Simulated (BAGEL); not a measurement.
# CH5BFO− (SMILES CO[BH2-]F) at HF/6-31G(d) (density fitting with qzvpp-jkfit, spherical functions)

Aim: the energy change on altering one bond length of CH5BFO− at HF/6-31G* (density fitting with qzvpp-jkfit, spherical functions), from 2 runs. 

The results are computed with BAGEL 1.2.2.

6 further runs of the same task are left out: 5 that didn't finish, 1 set aside as unsound or not needed. Runs told in other sessions of the task aren't counted.

### Step 1. Starting point

CH5BFO− has 9 atoms, charge -1, and is taken as a singlet. SMILES: `CO[BH2-]F`. The coordinates come from a GFN2-xTB relaxation. This is one conformer, not always the lowest.

Bond lengths: C1–O2 1.375 Å, O2–B3 1.492 Å, B3–F4 1.445 Å, C1–H5 1.108 Å, C1–H6 1.102 Å, C1–H7 1.103 Å, B3–H8 1.234 Å, B3–H9 1.212 Å. Some angles: C1–O2–B3 114.4°, O2–B3–F4 109.8°, O2–C1–H5 112.1°, O2–C1–H6 109.0°, O2–C1–H7 112.4°, O2–B3–H8 111.2°, O2–B3–H9 107.1°, F4–B3–H8 106.9°, F4–B3–H9 108.7°, H5–C1–H6 108.1°.

### Step 2. A single-point energy at HF/6-31G(d) (density fitting with qzvpp-jkfit, spherical functions)

File hf.json:

```json
{ "bagel" : [

{
  "title" : "molecule",
  "basis" : "6-31gs.json",
  "df_basis" : "qzvpp-jkfit",
  "angstrom" : true,
  "geometry" : [
    { "atom" : "C", "xyz" : [   -0.702570,    0.883720,   -0.421190 ] },
    { "atom" : "O", "xyz" : [   -0.021970,    0.477570,    0.702640 ] },
    { "atom" : "B", "xyz" : [    0.667880,   -0.838030,    0.563600 ] },
    { "atom" : "F", "xyz" : [    1.697590,   -0.745800,   -0.445380 ] },
    { "atom" : "H", "xyz" : [   -1.503990,    0.172220,   -0.702480 ] },
    { "atom" : "H", "xyz" : [   -1.167310,    1.863550,   -0.225200 ] },
    { "atom" : "H", "xyz" : [   -0.042160,    0.986670,   -1.299070 ] },
    { "atom" : "H", "xyz" : [   -0.116840,   -1.717360,    0.197160 ] },
    { "atom" : "H", "xyz" : [    1.189360,   -1.082540,    1.629940 ] }
  ]
},
{ "title" : "hf", "charge" : -1 },
{ "title" : "print", "file" : "orbitals.molden", "orbitals" : true }

]}
```

The basis set 6-31G* is read from a file made from the Basis Set Exchange's data (not shown).

The run is started by

```console
$ BAGEL_NUM_THREADS=1 BAGEL hf.json > hf.out
```

Output:

```text
* using 1 threads per process

  ===============================================================
  ===============================================================

  *** Geometry ***

  { "atom" : "C", "xyz" : [     -1.327665,      1.669989,     -0.795934 ] },
  { "atom" : "O", "xyz" : [     -0.041517,      0.902477,      1.327797 ] },
  { "atom" : "B", "xyz" : [      1.262110,     -1.583647,      1.065050 ] },
  { "atom" : "F", "xyz" : [      3.207980,     -1.409358,     -0.841646 ] },
  { "atom" : "H", "xyz" : [     -2.842129,      0.325449,     -1.327495 ] },
  { "atom" : "H", "xyz" : [     -2.205896,      3.521599,     -0.425566 ] },
  { "atom" : "H", "xyz" : [     -0.079671,      1.864536,     -2.454887 ] },
  { "atom" : "H", "xyz" : [     -0.220796,     -3.245340,      0.372578 ] },
  { "atom" : "H", "xyz" : [      2.247565,     -2.045704,      3.080140 ] },

  Number of auxiliary basis functions:      394

  Since a DF basis is specified, we compute 2- and 3-index integrals:
    o Being stored without compression. Storage requirement is 0.014 GB

  Number of basis functions:       66
  Number of electrons      :       33

    * METHOD: MOLECULE                             0.23

  *** RHF ***

  === Nuclear Repulsion ===
   120.2039782634

      * DIIS with orbital gradients will be used.

  === RHF iteration (6-31gs.json) ===
      0       -239.57696611          0.02618631           0.04
      1       -239.74794095          0.01550348           0.04
      2       -239.82120991          0.00193843           0.04
      3       -239.82271879          0.00051119           0.04
      4       -239.82281353          0.00013931           0.04
      5       -239.82282175          0.00004615           0.04
      6       -239.82282280          0.00001720           0.04
      7       -239.82282299          0.00000325           0.04
      8       -239.82282299          0.00000153           0.04
      9       -239.82282299          0.00000037           0.04
     10       -239.82282299          0.00000015           0.04
     11       -239.82282299          0.00000004           0.04
     12       -239.82282299          0.00000002           0.04
     13       -239.82282299          0.00000001           0.04
    * SCF iteration converged.

    * Permanent dipole moment:
           (    0.710017,    -0.997688,     0.832654) a.u.

    * METHOD: HF                                   0.74

    * METHOD: PRINT                                0.01

  ===============================================================
```

Run time: 1.1 s. Hardware: 1 thread of Arm Neoverse N1, shared host; peak memory 0.082 GiB.

### Step 3. The distorted shape, same level

File hf.json:

```json
{ "bagel": [

{
  "title": "molecule",
  "basis": "6-31gs.json",
  "df_basis": "qzvpp-jkfit",
  "angstrom": true,
  "geometry": [
    { "atom": "C", "xyz": [   -1.119755,    1.079328,   -1.274263 ] },
    { "atom": "O", "xyz": [   -0.439155,    0.673178,   -0.150433 ] },
    { "atom": "B", "xyz": [    0.250695,   -0.642422,   -0.289473 ] },
    { "atom": "F", "xyz": [    1.280405,   -0.550192,   -1.298453 ] },
    { "atom": "H", "xyz": [   -1.921175,    0.367828,   -1.555553 ] },
    { "atom": "H", "xyz": [   -1.584495,    2.059158,   -1.078273 ] },
    { "atom": "H", "xyz": [   -0.459345,    1.182278,   -2.152143 ] },
    { "atom": "H", "xyz": [   -0.534025,   -1.521752,   -0.655913 ] },
    { "atom": "H", "xyz": [    1.189360,   -1.082540,    1.629940 ] }
  ]
},
{ "title": "hf", "charge": -1 },
{ "title": "print", "file": "orbitals.molden", "orbitals": true }

]}
```

The basis set 6-31G* is read from a file made from the Basis Set Exchange's data (not shown).

The run is started by

```console
$ BAGEL_NUM_THREADS=1 BAGEL hf.json > hf.out
```

Output:

```text
* using 1 threads per process

  ===============================================================
  ===============================================================

  *** Geometry ***

  { "atom" : "C", "xyz" : [     -2.116030,      2.039634,     -2.408008 ] },
  { "atom" : "O", "xyz" : [     -0.829883,      1.272122,     -0.284277 ] },
  { "atom" : "B", "xyz" : [      0.473745,     -1.214002,     -0.547025 ] },
  { "atom" : "F", "xyz" : [      2.419615,     -1.039712,     -2.453721 ] },
  { "atom" : "H", "xyz" : [     -3.630495,      0.695094,     -2.939569 ] },
  { "atom" : "H", "xyz" : [     -2.994262,      3.891245,     -2.037641 ] },
  { "atom" : "H", "xyz" : [     -0.868036,      2.234182,     -4.066961 ] },
  { "atom" : "H", "xyz" : [     -1.009161,     -2.875695,     -1.239496 ] },
  { "atom" : "H", "xyz" : [      2.247565,     -2.045704,      3.080140 ] },

  Number of auxiliary basis functions:      394

  Since a DF basis is specified, we compute 2- and 3-index integrals:
    o Being stored without compression. Storage requirement is 0.014 GB

  Number of basis functions:       66
  Number of electrons      :       33

    * METHOD: MOLECULE                             0.23

  *** RHF ***

  === Nuclear Repulsion ===
   117.7683403813

      * DIIS with orbital gradients will be used.

  === RHF iteration (6-31gs.json) ===
      0       -239.49222637          0.02608609           0.04
      1       -239.65782518          0.01590103           0.04
      2       -239.73354890          0.00200841           0.04
      3       -239.73542350          0.00046470           0.04
      4       -239.73551759          0.00015267           0.04
      5       -239.73552928          0.00005234           0.04
      6       -239.73553058          0.00001966           0.04
      7       -239.73553082          0.00000361           0.04
      8       -239.73553083          0.00000154           0.04
      9       -239.73553083          0.00000043           0.04
     10       -239.73553083          0.00000011           0.04
     11       -239.73553083          0.00000004           0.04
     12       -239.73553083          0.00000001           0.04
     13       -239.73553083          0.00000001           0.04
    * SCF iteration converged.

    * Permanent dipole moment:
           (    1.473030,    -1.386279,     2.276486) a.u.

    * METHOD: HF                                   0.74

    * METHOD: PRINT                                0.01

  ===============================================================
```

Run time: 1.1 s. Hardware: 1 thread of Arm Neoverse N1, shared host; peak memory 0.082 GiB.

### Step 4. Summary of results

At HF/6-31G* (density fitting with qzvpp-jkfit, spherical functions):

```
                                                              quantity          value
                                             first shape: total energy  -239.82282 Eh
                                              first shape: HOMO energy       -4.73 eV
                                              first shape: LUMO energy       11.66 eV
    first shape: HOMO–LUMO gap (to an unbound level, set by the basis)       16.40 eV
                                         distorted shape: total energy  -239.73553 Eh
                                          distorted shape: HOMO energy       -2.70 eV
                                          distorted shape: LUMO energy       10.19 eV
distorted shape: HOMO–LUMO gap (to an unbound level, set by the basis)       12.88 eV
     energy change with the B3–H9 bond stretched from 1.212 to 2.181 Å       2.375 eV
```

**Reading.** With the B3–H9 bond stretched from 1.212 to 2.181 Å the energy rises by 2.38 eV (229 kJ/mol). The first shape isn't relaxed at this level, so the change isn't measured from a minimum.
